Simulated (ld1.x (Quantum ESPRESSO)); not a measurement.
# Pseudopotential generation for Cd: PAW, PBE, part 2 of 2

Do these settings give a usable potential? It is generated, then checked for transferability, scattering, ghosts and hardness.

ld1.x (Quantum ESPRESSO) 7.5; PBE, scalar-relativistic. Earlier steps stand in the parts before.

## 3. Testing the new file in other configurations

Contents of Cd.test.in:

```
 &input
   title='Cd', zed=48., rel=1, dft='PBE', iswitch=2,
   config='[Kr] 4d10 5s1 5p0'
 /
 &test
   file_pseudo='Cd.UPF', nconf=8,
   configts(1)='4s2 4p6 4d10 5s1 5p0',
   configts(2)='4s2 4p6 4d10 5s2 5p0',
   configts(3)='4s2 4p6 4d10 5s0 5p0',
   configts(4)='4s2 4p6 4d9 5s0 5p0',
   configts(5)='4s2 4p6 4d10 5s0 5p2',
   configts(6)='4s2 4p6 4d9 5s2 5p1',
   configts(7)='4s2 4p6 4d9 5s2 5p0',
   configts(8)='4s2 4p6 4d10 5s1 5p1'
 /
```

Launch:

```bash
ld1.x < Cd.test.in > Cd.test.out
```

Cd.test.out, the pseudopotential blocks, each with the warnings that came before it:

```text
     ---------------------- Testing the pseudopotential ----------------------

     Cd
     scalar relativistic calculation

     atomic number is 48.00   valence charge is 20.00
     dft =SLA  PW   PBX  PBC   lsd =0 sic =0 latt =0  beta=0.20 tr2=1.0E-14
     mesh =1239 r(mesh) =  99.86297 xmin = -7.00 dx = 0.01250

     n l     nl             e AE (Ry)        e PS (Ry)    De AE-PS (Ry)
     1 0     4S   1( 2.00)       -8.43427       -8.43423       -0.00003
     2 1     4P   1( 6.00)       -5.57265       -5.57261       -0.00004
     3 2     4D   1(10.00)       -1.50745       -1.50742       -0.00003
     2 0     5S   1( 1.00)       -0.95974       -0.95973       -0.00001
     3 1     5P   1( 0.00)       -0.54202       -0.54201       -0.00001

     eps = 9.3E-16  iter =  6

     Etot =  -11188.632128 Ry,   -5594.316064 Ha, -152229.095197 eV
     Etotps =  -605.428323 Ry,    -302.714161 Ha,   -8237.271968 eV

     Ekin =     443.870818 Ry,     221.935409 Ha,    6039.170135 eV
     Encl =   -1019.765642 Ry,    -509.882821 Ha,  -13874.618378 eV
     Ehrt =     278.654441 Ry,     139.327221 Ha,    3791.286813 eV
     Ecxc =    -308.187940 Ry,    -154.093970 Ha,   -4193.110538 eV

     ---------------------- End of pseudopotential test ----------------------

     Warning: n=1, l=0 expected 0 nodes, found 1
     Warning: n=2, l=1 expected 0 nodes, found 1
     ---------------------- Testing the pseudopotential ----------------------

     Cd
     [...]
     n l     nl             e AE (Ry)        e PS (Ry)    De AE-PS (Ry)
     1 0     4S   1( 2.00)       -7.78479       -7.78559        0.00080
     2 1     4P   1( 6.00)       -4.92199       -4.92215        0.00016
     3 2     4D   1(10.00)       -0.86235       -0.86237        0.00002
     2 0     5S   1( 2.00)       -0.41595       -0.41591       -0.00004
     3 1     5P   1( 0.00)       -0.08698       -0.08691       -0.00008

     eps = 7.5E-15  iter = 15

     Etot =  -11189.313619 Ry,   -5594.656809 Ha, -152238.367353 eV
     Etotps =  -606.109941 Ry,    -303.054970 Ha,   -8246.545850 eV
     dEtot_ae =      -0.681491 Ry
     dEtot_ps =      -0.681618 Ry,   Delta E=       0.000127 Ry

     [...]
     ---------------------- End of pseudopotential test ----------------------

     ---------------------- Testing the pseudopotential ----------------------

     Cd
     [...]
     n l     nl             e AE (Ry)        e PS (Ry)    De AE-PS (Ry)
     1 0     4S   1( 2.00)       -9.17447       -9.17331       -0.00116
     2 1     4P   1( 6.00)       -6.31349       -6.31301       -0.00048
     3 2     4D   1(10.00)       -2.23756       -2.23712       -0.00044
     2 0     5S   1( 0.00)       -1.56658       -1.56649       -0.00009
     3 1     5P   1( 0.00)       -1.07267       -1.07271        0.00003

     eps = 8.4E-15  iter = 10

     Etot =  -11187.373385 Ry,   -5593.686692 Ha, -152211.969123 eV
     Etotps =  -604.169387 Ry,    -302.084694 Ha,   -8220.143276 eV
     dEtot_ae =       1.258743 Ry
     dEtot_ps =       1.258936 Ry,   Delta E=      -0.000192 Ry

     [...]
     ---------------------- End of pseudopotential test ----------------------

     Warning: n=3, l=2 expected 0 nodes, found 1
     ---------------------- Testing the pseudopotential ----------------------

     Cd
     [...]
     n l     nl             e AE (Ry)        e PS (Ry)    De AE-PS (Ry)
     1 0     4S   1( 2.00)      -10.39555      -10.39987        0.00432
     2 1     4P   1( 6.00)       -7.51668       -7.51744        0.00076
     3 2     4D   1( 9.00)       -3.36791       -3.36625       -0.00166
     2 0     5S   1( 0.00)       -2.37125       -2.37183        0.00059
     3 1     5P   1( 0.00)       -1.77919       -1.77818       -0.00101

     eps = 8.3E-15  iter = 18

     Etot =  -11184.579779 Ry,   -5592.289889 Ha, -152173.960183 eV
     Etotps =  -601.376731 Ry,    -300.688365 Ha,   -8182.147248 eV
     dEtot_ae =       4.052349 Ry
     dEtot_ps =       4.051592 Ry,   Delta E=       0.000757 Ry

     [...]
     ---------------------- End of pseudopotential test ----------------------

     ---------------------- Testing the pseudopotential ----------------------

     Cd
     [...]
     n l     nl             e AE (Ry)        e PS (Ry)    De AE-PS (Ry)
     1 0     4S   1( 2.00)       -8.05360       -8.05303       -0.00057
     2 1     4P   1( 6.00)       -5.19170       -5.19163       -0.00007
     3 2     4D   1(10.00)       -1.12300       -1.12301        0.00002
     2 0     5S   1( 0.00)       -0.58278       -0.58265       -0.00013
     3 1     5P   1( 2.00)       -0.20444       -0.20442       -0.00002

     eps = 2.9E-15  iter = 11

     Etot =  -11188.602876 Ry,   -5594.301438 Ha, -152228.697212 eV
     Etotps =  -605.399137 Ry,    -302.699568 Ha,   -8236.874870 eV
     dEtot_ae =       0.029251 Ry
     dEtot_ps =       0.029186 Ry,   Delta E=       0.000065 Ry

     [...]
     ---------------------- End of pseudopotential test ----------------------

     ---------------------- Testing the pseudopotential ----------------------

     Cd
     [...]
     n l     nl             e AE (Ry)        e PS (Ry)    De AE-PS (Ry)
     1 0     4S   1( 2.00)       -8.26695       -8.27381        0.00685  !
     2 1     4P   1( 6.00)       -5.38927       -5.38963        0.00036
     3 2     4D   1( 9.00)       -1.26867       -1.26623       -0.00244
     2 0     5S   1( 2.00)       -0.58792       -0.58815        0.00023
     3 1     5P   1( 1.00)       -0.18563       -0.18545       -0.00018

     eps = 9.4E-15  iter = 21

     Etot =  -11188.384156 Ry,   -5594.192078 Ha, -152225.721371 eV
     Etotps =  -605.181554 Ry,    -302.590777 Ha,   -8233.914512 eV
     dEtot_ae =       0.247972 Ry
     dEtot_ps =       0.246768 Ry,   Delta E=       0.001203 Ry

     [...]
     ---------------------- End of pseudopotential test ----------------------

     ---------------------- Testing the pseudopotential ----------------------

     Cd
     [...]
     n l     nl             e AE (Ry)        e PS (Ry)    De AE-PS (Ry)
     1 0     4S   1( 2.00)       -8.80570       -8.81229        0.00659  !
     2 1     4P   1( 6.00)       -5.92836       -5.92812       -0.00024
     3 2     4D   1( 9.00)       -1.80616       -1.80315       -0.00301
     2 0     5S   1( 2.00)       -1.07221       -1.07234        0.00013
     3 1     5P   1( 0.00)       -0.61331       -0.61286       -0.00046

     eps = 1.4E-15  iter = 18

     Etot =  -11187.992505 Ry,   -5593.996252 Ha, -152220.392685 eV
     Etotps =  -604.790120 Ry,    -302.395060 Ha,   -8228.588778 eV
     dEtot_ae =       0.639623 Ry
     dEtot_ps =       0.638203 Ry,   Delta E=       0.001420 Ry

     [...]
     ---------------------- End of pseudopotential test ----------------------

     ---------------------- Testing the pseudopotential ----------------------

     Cd
     [...]
     n l     nl             e AE (Ry)        e PS (Ry)    De AE-PS (Ry)
     1 0     4S   1( 2.00)       -7.93034       -7.93040        0.00006
     2 1     4P   1( 6.00)       -5.06808       -5.06814        0.00006
     3 2     4D   1(10.00)       -1.00419       -1.00426        0.00007
     2 0     5S   1( 1.00)       -0.50918       -0.50913       -0.00006
     3 1     5P   1( 1.00)       -0.15257       -0.15254       -0.00003

     eps = 6.2E-15  iter = 20

     Etot =  -11188.970706 Ry,   -5594.485353 Ha, -152233.701793 eV
     Etotps =  -605.766956 Ry,    -302.883478 Ha,   -8241.879309 eV
     dEtot_ae =      -0.338579 Ry
     dEtot_ps =      -0.338633 Ry,   Delta E=       0.000055 Ry

     [...]
     ---------------------- End of pseudopotential test ----------------------
```

The tests as a table, with energies relative to 4s2 4p6 4d10 5s1 5p0. A star marks tests that logged a warning.

```tsv
valence configuration	charge	ΔE all-electron (eV)	error AE − PS (meV)
4s2 4p6 4d10 5s2 5p0 *	0	-9.272	+1.7
4s2 4p6 4d10 5s0 5p0	+2	17.126	-2.6
4s2 4p6 4d9 5s0 5p0 *	+3	55.135	+10
4s2 4p6 4d10 5s0 5p2	0	0.398	+0.9
4s2 4p6 4d9 5s2 5p1	0	3.374	+16
4s2 4p6 4d9 5s2 5p0	+1	8.703	+19
4s2 4p6 4d10 5s1 5p1	0	-4.607	+0.7
```

## 4. Logarithmic derivatives

Taken from the files of the generation run. The phase is arctan(r·u′/u) with u = r·R, unwrapped, with energies in Ry. A pole is an energy at which the radial function vanishes at the test radius. The pseudo phase is shifted by a multiple of π to meet the all-electron one at the reference energy. Levels narrower than the energy grid can be missing from the poles. The last column is the largest difference on the grid between −1 and +1 Ry.

```tsv
channel	radius (bohr)	reference (Ry)	poles AE	poles PS	window around the reference with phases within 0.05 rad (Ry)	largest difference near zero (rad)
s	2.45	-0.96	-8.40, 1.41	-8.40, 1.40	the whole range	0.000
p	2.45	-0.54	-5.54, 2.79	-5.54, 2.91	the whole range	0.004
d	2.45	-1.51	-1.28	-1.28, 4.85	the whole range	0.002
```

Phases (rad) along the scan:

| E (Ry) | p AE | p PS | s AE | s PS |
| --- | --- | --- | --- | --- |
| -10.00 | 1.432 | 1.433 | 1.429 | 1.429 |
| -9.52 | 1.428 | 1.429 | 1.424 | 1.424 |
| -9.04 | 1.424 | 1.424 | 1.417 | 1.417 |
| -8.56 | 1.419 | 1.419 | 1.395 | 1.395 |
| -8.08 | 1.413 | 1.413 | -1.724 | -1.724 |
| -7.60 | 1.407 | 1.407 | -1.735 | -1.735 |
| -7.12 | 1.399 | 1.399 | -1.743 | -1.743 |
| -6.64 | 1.388 | 1.389 | -1.752 | -1.752 |
| -6.16 | 1.372 | 1.372 | -1.762 | -1.762 |
| -5.68 | 1.252 | 1.253 | -1.773 | -1.773 |
| -5.20 | -1.744 | -1.744 | -1.787 | -1.787 |
| -4.72 | -1.771 | -1.771 | -1.804 | -1.804 |
| -4.24 | -1.791 | -1.790 | -1.825 | -1.825 |
| -3.76 | -1.812 | -1.811 | -1.853 | -1.853 |
| -3.28 | -1.837 | -1.836 | -1.891 | -1.891 |
| -2.80 | -1.869 | -1.868 | -1.947 | -1.947 |
| -2.32 | -1.914 | -1.913 | -2.041 | -2.041 |
| -1.84 | -1.981 | -1.980 | -2.224 | -2.224 |
| -1.36 | -2.093 | -2.092 | -2.684 | -2.684 |
| -0.88 | -2.314 | -2.314 | -3.653 | -3.653 |
| -0.40 | -2.840 | -2.840 | -4.257 | -4.257 |
| 0.08 | -3.722 | -3.719 | -4.489 | -4.489 |
| 0.56 | -4.235 | -4.231 | -4.603 | -4.603 |
| 1.04 | -4.453 | -4.448 | -4.673 | -4.673 |
| 1.52 | -4.566 | -4.560 | -4.723 | -4.723 |
| 2.00 | -4.636 | -4.630 | -4.764 | -4.764 |
| 2.48 | -4.686 | -4.678 | -4.801 | -4.802 |
| 2.96 | -4.725 | -4.716 | -4.839 | -4.840 |
| 3.44 | -4.760 | -4.747 | -4.882 | -4.883 |
| 3.92 | -4.792 | -4.776 | -4.935 | -4.938 |
| 4.40 | -4.826 | -4.804 | -5.010 | -5.016 |
| 4.88 | -4.864 | -4.834 | -5.134 | -5.148 |

## 5. Plane-wave convergence, by spherical Bessel functions

A separate test, outside the generator: the pseudo-atom's Hamiltonian at the reference potential is diagonalised in spherical Bessel functions j_l(qr) that vanish at 20 bohr, with q² up to the cutoff.

All-electron valence levels (Ry): 4s -8.4343, 5s -0.9597, 4p -5.5727, 5p -0.5420, 4d -1.5074. The lowest levels of each channel (Ry) by cutoff; the last column sums, over occupied levels, occupation times the distance from the level at 400 Ry. A positive value at high cutoff is not a bound level.

| cutoff (Ry) | s #1 | s #2 | p #1 | p #2 | d #1 | f #1 | Σ f·Δε (mRy) |
| --- | --- | --- | --- | --- | --- | --- | --- |
| 8 | -7.9204 | -0.7950 | -4.2499 | -0.5092 | -1.0825 | -0.0529 | 13378.6 |
| 12 | -8.2883 | -0.8588 | -5.3761 | -0.5389 | -1.1927 | -0.0529 | 4719.4 |
| 18 | -8.4150 | -0.9031 | -5.5656 | -0.5419 | -1.5032 | -0.0529 | 180.6 |
| 25 | -8.4321 | -0.9284 | -5.5720 | -0.5420 | -1.5067 | -0.0529 | 47.2 |
| 30 | -8.4334 | -0.9440 | -5.5722 | -0.5420 | -1.5071 | -0.0529 | 24.0 |
| 35 | -8.4335 | -0.9543 | -5.5725 | -0.5420 | -1.5074 | -0.0529 | 8.8 |
| 40 | -8.4338 | -0.9585 | -5.5726 | -0.5420 | -1.5074 | -0.0529 | 3.0 |
| 50 | -8.4342 | -0.9595 | -5.5726 | -0.5420 | -1.5074 | -0.0529 | 0.9 |
| 60 | -8.4342 | -0.9595 | -5.5726 | -0.5420 | -1.5074 | -0.0529 | 0.5 |
| 400 | -8.4343 | -0.9598 | -5.5727 | -0.5420 | -1.5075 | -0.0529 | 0.0 |

The sum stays within 10 mRy from 35 Ry and within 1 mRy from 50 Ry. The sum leaves out empty levels, which can need more. Ghost test: no level below the all-electron spectrum of its channel (s, p, d, f tested).

## 6. What came out

This closing draws on all 2 parts.

| quantity | value |
| --- | --- |
| cutoffs for 10 and 1 mRy, occupied levels | 35 Ry and 50 Ry |
| bound ghosts | none found |
| largest test error (AE − PS) | +19 meV, for 4s2 4p6 4d9 5s2 5p0 |
| largest phase difference near zero energy, channels read | 0.004 rad |
| lowest eigenvalue of the overlap (Bessel basis) | 0.081 (s) |

**Reading.** By total energies transferability is good: the largest error is 19 meV on 8.7 eV, for 4s2 4p6 4d9 5s2 5p0. It counts as soft on the atom at that tolerance, with 35 Ry needed at the looser tolerance. The slowest occupied level is 5s: taken alone it needs 45 Ry to come within 1 mRy, against 30 Ry for 4s. The Bessel-basis test finds no level below the valence levels. Near zero energy the phases of the channels with partial waves agree within 0.004 rad. These are tests on the free atom; a crystal test is still owed.

The run behind this needed 2.9 s of wall time on one thread of Arm Neoverse N1. The machine was shared, so the time is rough.
